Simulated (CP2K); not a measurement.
# C2H4BrFSi (SMILES FC1(Br)C[SiH2]1) at IPEA1-xTB

What is the vertical ionisation energy of C2H4BrFSi at IPEA1-xTB? 

The calculation is run with CP2K 2026.2.

2 further runs of the same task are left out: 1 that didn't finish, 1 set aside as unsound or not needed.

### Step 1. The molecule

The species is C2H4BrFSi (9 atoms), meant as a singlet with charge 0. SMILES: `FC1(Br)C[SiH2]1`. Geometry: a rough force-field guess.

Bond lengths: F1–C2 1.346 Å, C2–Br3 1.886 Å, C2–C4 1.519 Å, C2–Si5 1.856 Å, C4–Si5 1.887 Å, C4–H6 1.024 Å, C4–H7 1.108 Å, Si5–H8 1.448 Å, Si5–H9 1.488 Å. Some angles: F1–C2–Br3 114.0°, F1–C2–C4 119.5°, F1–C2–Si5 115.2°, Br3–C2–C4 116.1°, Br3–C2–Si5 117.0°, C4–C2–Si5 67.1°, C2–C4–Si5 65.0°, C2–Si5–C4 47.9°, C2–C4–H6 122.6°, C2–C4–H7 113.1°.

### Step 2. Energy and gradient at IPEA1-xTB

Input file molecule.xyz:

```xyz
9

F     -1.807600     0.003100     0.956100
C     -0.484200     0.186700     0.790500
Br     0.414300     0.741200     2.352900
C      0.033800     0.758600    -0.517700
Si     0.365200    -1.082000    -0.265200
H      0.831000     1.399800    -0.561400
H     -0.765900     0.925000    -1.265600
H     -0.347500    -1.811200    -1.292800
H      1.849400    -1.167400    -0.213900
```

Input file mol.inp:

```
&FORCE_EVAL
 METHOD QUICKSTEP
 &DFT
  CHARGE 0
  MULTIPLICITY 1
  ! Quickstep
  &QS
   METHOD XTB
   EPS_DEFAULT 1.0E-10
   &XTB
    GFN_TYPE TBLITE
    &TBLITE
     METHOD IPEA1
    &END TBLITE
    CHECK_ATOMIC_CHARGES F
   &END XTB
  &END QS
  &POISSON
   PERIODIC NONE
   POISSON_SOLVER ANALYTIC
  &END POISSON
  ! self-consistent field
  &SCF
   SCF_GUESS ATOMIC
   EPS_SCF 1.0E-06
   MAX_SCF 150
   ADDED_MOS 4
   &DIAGONALIZATION
    ALGORITHM STANDARD
   &END DIAGONALIZATION
   &MIXING
    METHOD DIRECT_P_MIXING
    ALPHA 0.4
   &END MIXING
   &SMEAR ON
    METHOD FERMI_DIRAC
    ELECTRONIC_TEMPERATURE [K] 300
   &END SMEAR
  &END SCF
  &PRINT
   &MOMENTS
    PERIODIC F
    REFERENCE COM
    MAX_MOMENT 1
   &END MOMENTS
   &MO ON
    ENERGIES T
    OCCUPATION_NUMBERS T
    NDIGITS 6
    &EACH
     QS_SCF 0
    &END EACH
    ADD_LAST NUMERIC
   &END MO
   &HIRSHFELD OFF
   &END HIRSHFELD
  &END PRINT
 &END DFT
 &SUBSYS
  &CELL
   ABC [angstrom] 15.7 15.2 15.6
   PERIODIC NONE
  &END CELL
  &TOPOLOGY
   COORD_FILE_NAME molecule.xyz
   COORD_FILE_FORMAT XYZ
   &CENTER_COORDINATES
   &END CENTER_COORDINATES
  &END TOPOLOGY
 &END SUBSYS
 &PRINT
  &FORCES ON
  &END FORCES
 &END PRINT
&END FORCE_EVAL

&GLOBAL
 PROJECT mol
 RUN_TYPE ENERGY_FORCE
 PRINT_LEVEL MEDIUM
&END GLOBAL
```

Launch:

```
$ OMP_NUM_THREADS=1 cp2k.psmp -i mol.inp -o mol.out
```

What it wrote:

```text
CP2K| version string:                                       CP2K version 2026.2
[...]
 GLOBAL| Method name                                                        CP2K
[...]
 GLOBAL| Run type                                                   ENERGY_FORCE
[...]
                             - Atoms:                                          9
[...]
                             - Spherical basis functions:                     41
[...]
 Number of electrons:                                                         30
[...]
  *** SCF run converged in    15 steps ***
[...]
  Fermi energy:                                                -0.29930831435723
[...]
 TB_DIPOLE| Moment [Debye]          1.12872125      -0.03652415      -1.00150341
 TB_DIPOLE| Derivative [a.u.]       0.00000000       0.00000000       0.00000000
[...]
 ENERGY| Total FORCE_EVAL ( QS ) energy [hartree]            -18.175783521735628
 FORCES| Atomic forces [hartree/bohr]
 FORCES|   Atom     x               y               z               |f|
 FORCES|      1 -4.98922300E-03  1.97743970E-02  2.24738066E-03   2.05175496E-02
 FORCES|      2  1.60755071E-03 -2.35287408E-02  3.64698659E-03   2.38639136E-02
 FORCES|      3  1.52594913E-03  1.08049086E-02  1.49604383E-02   1.85172699E-02
 FORCES|      4 -5.89315354E-02 -5.08628981E-02 -3.34396980E-02   8.47241033E-02
 FORCES|      5  3.75293519E-02 -1.48504041E-02 -2.48443096E-02   4.73943718E-02
 FORCES|      6  3.60163965E-02  5.11852863E-02  8.36904537E-03   6.31439250E-02
 FORCES|      7  6.69441359E-03  1.40095505E-02  1.30218973E-02   2.02645624E-02
 FORCES|      8  7.42461250E-03  9.40431925E-04  1.30653538E-02   1.50569835E-02
 FORCES|      9 -2.68775160E-02 -7.47253132E-03  2.97290542E-03   2.80549061E-02
 FORCES| Sum    -1.80411242E-16 -6.33174069E-17 -4.77048956E-18
 FORCES| Total atomic force                                       1.91259164E-16
[...]
```

It took 0.44 s on 1 thread of Arm Neoverse N1, shared host; peak memory 0.14 GiB.

### Step 3. The doublet cation

molecule.xyz is that of step 2.

Input file gas.inp:

```
&GLOBAL
   PROJECT_NAME gas
   RUN_TYPE ENERGY_FORCE
   PRINT_LEVEL MEDIUM
&END

&FORCE_EVAL
   METHOD Quickstep
   &DFT
      CHARGE 1
      MULTIPLICITY 2
      SPIN_POLARIZED T
      # Quickstep
      &QS
         METHOD XTB
         EPS_DEFAULT 1.0E-10
         &XTB
            GFN_TYPE TBLITE
            &TBLITE
               METHOD IPEA1
            &END
            CHECK_ATOMIC_CHARGES F
         &END
      &END
      # isolated system
      &POISSON
         PERIODIC NONE
         POISSON_SOLVER ANALYTIC
      &END
      &SCF
         SCF_GUESS ATOMIC
         EPS_SCF 1.0E-06
         MAX_SCF 150
         ADDED_MOS 2
         &DIAGONALIZATION
            ALGORITHM STANDARD
         &END
         &MIXING
            METHOD DIRECT_P_MIXING
            ALPHA 0.4
         &END
         &SMEAR ON
            METHOD FERMI_DIRAC
            ELECTRONIC_TEMPERATURE [K] 300
         &END
      &END
      &PRINT
         &MOMENTS
            PERIODIC F
            REFERENCE COM
            MAX_MOMENT 1
         &END
         &MO ON
            ENERGIES T
            OCCUPATION_NUMBERS T
            NDIGITS 6
            &EACH
               QS_SCF 0
            &END
            ADD_LAST NUMERIC
         &END
         &HIRSHFELD OFF
         &END
      &END
   &END
   # atoms, cell and kinds
   &SUBSYS
      # box in angstrom
      &CELL
         ABC [angstrom] 15.7 15.2 15.6
         PERIODIC NONE
      &END
      &TOPOLOGY
         COORD_FILE_NAME molecule.xyz
         COORD_FILE_FORMAT XYZ
         &CENTER_COORDINATES
         &END
      &END
   &END
   &PRINT
      &FORCES ON
      &END
   &END
&END
```

Launch:

```
$ OMP_NUM_THREADS=1 cp2k.psmp gas.inp > gas.out
```

What it wrote:

```text
CP2K| version string:                                       CP2K version 2026.2
[...]
 GLOBAL| Method name                                                        CP2K
[...]
 GLOBAL| Run type                                                   ENERGY_FORCE
[...]
                             - Atoms:                                          9
[...]
                             - Spherical basis functions:                     41
[...]
 Number of electrons:                                                         15
[...]
  *** SCF run converged in    19 steps ***
[...]
  Fermi energy:                                                -0.56344458459290
[...]
 TB_DIPOLE| Moment [Debye]          1.44606138      -2.42561933      -6.88044212
 TB_DIPOLE| Derivative [a.u.]       0.00000000       0.00000000       0.00000000
[...]
 ENERGY| Total FORCE_EVAL ( QS ) energy [hartree]            -17.705200564073294
 FORCES| Atomic forces [hartree/bohr]
 FORCES|   Atom     x               y               z               |f|
 FORCES|      1  2.79140937E-02  7.70899646E-03 -4.69734146E-03   2.93375232E-02
 FORCES|      2 -2.57971630E-02  3.86328744E-02 -6.41186268E-04   4.64586238E-02
 FORCES|      3 -9.70133490E-04 -4.07462792E-03  3.32721896E-03   5.34921841E-03
 FORCES|      4 -8.32957299E-02 -3.22909506E-02  2.69192432E-03   8.93763423E-02
 FORCES|      5  5.02623992E-02 -4.43290729E-02 -3.62742865E-02   7.62049824E-02
 FORCES|      6  4.32322245E-02  4.10113584E-02  7.13421535E-03   6.00154462E-02
 FORCES|      7  7.97411206E-03  4.48344520E-03  1.04077195E-02   1.38567084E-02
 FORCES|      8  3.88616828E-03 -2.95528544E-03  1.31924535E-02   1.40668704E-02
 FORCES|      9 -2.32059713E-02 -8.18673759E-03  4.85928267E-03   2.50829106E-02
 FORCES| Sum     1.94289029E-16 -3.12250226E-17 -1.91686944E-16
 FORCES| Total atomic force                                       2.74712784E-16
[...]
```

Run time: 0.48 s. Hardware: 1 thread of Arm Neoverse N1, shared host; peak memory 0.14 GiB.

### Step 4. Summary of results

At IPEA1-xTB:

| quantity | value |
| --- | --- |
| singlet C2H4BrFSi: total energy | -18.17578 Eh |
| singlet C2H4BrFSi: dipole moment (from atomic charges alone) | 1.51 D |
| singlet C2H4BrFSi: HOMO energy | -10.48 eV |
| singlet C2H4BrFSi: LUMO energy | -7.25 eV |
| singlet C2H4BrFSi: HOMO–LUMO gap | 3.23 eV |
| singlet C2H4BrFSi: largest force on an atom | 4.357 eV/Å |
| doublet cation: total energy | -17.70520 Eh |
| doublet cation: HOMO energy (highest over α and β) | -15.45 eV |
| doublet cation: LUMO energy (lowest over α and β) | -15.21 eV |
| doublet cation: largest force on an atom | 4.596 eV/Å |
| vertical ionisation energy (to the doublet cation) | 12.805 eV |

**Reading.** The vertical ionisation energy comes to 12.81 eV (1236 kJ/mol). The largest force (singlet C2H4BrFSi) is 4.36 eV/Å: the shape isn't a stationary point for this species at this level. No empirical shift is applied, and without it xTB methods put this difference several eV too high. The dipole (singlet C2H4BrFSi) comes from point charges on the atoms alone, without atomic dipoles, so it is partial.
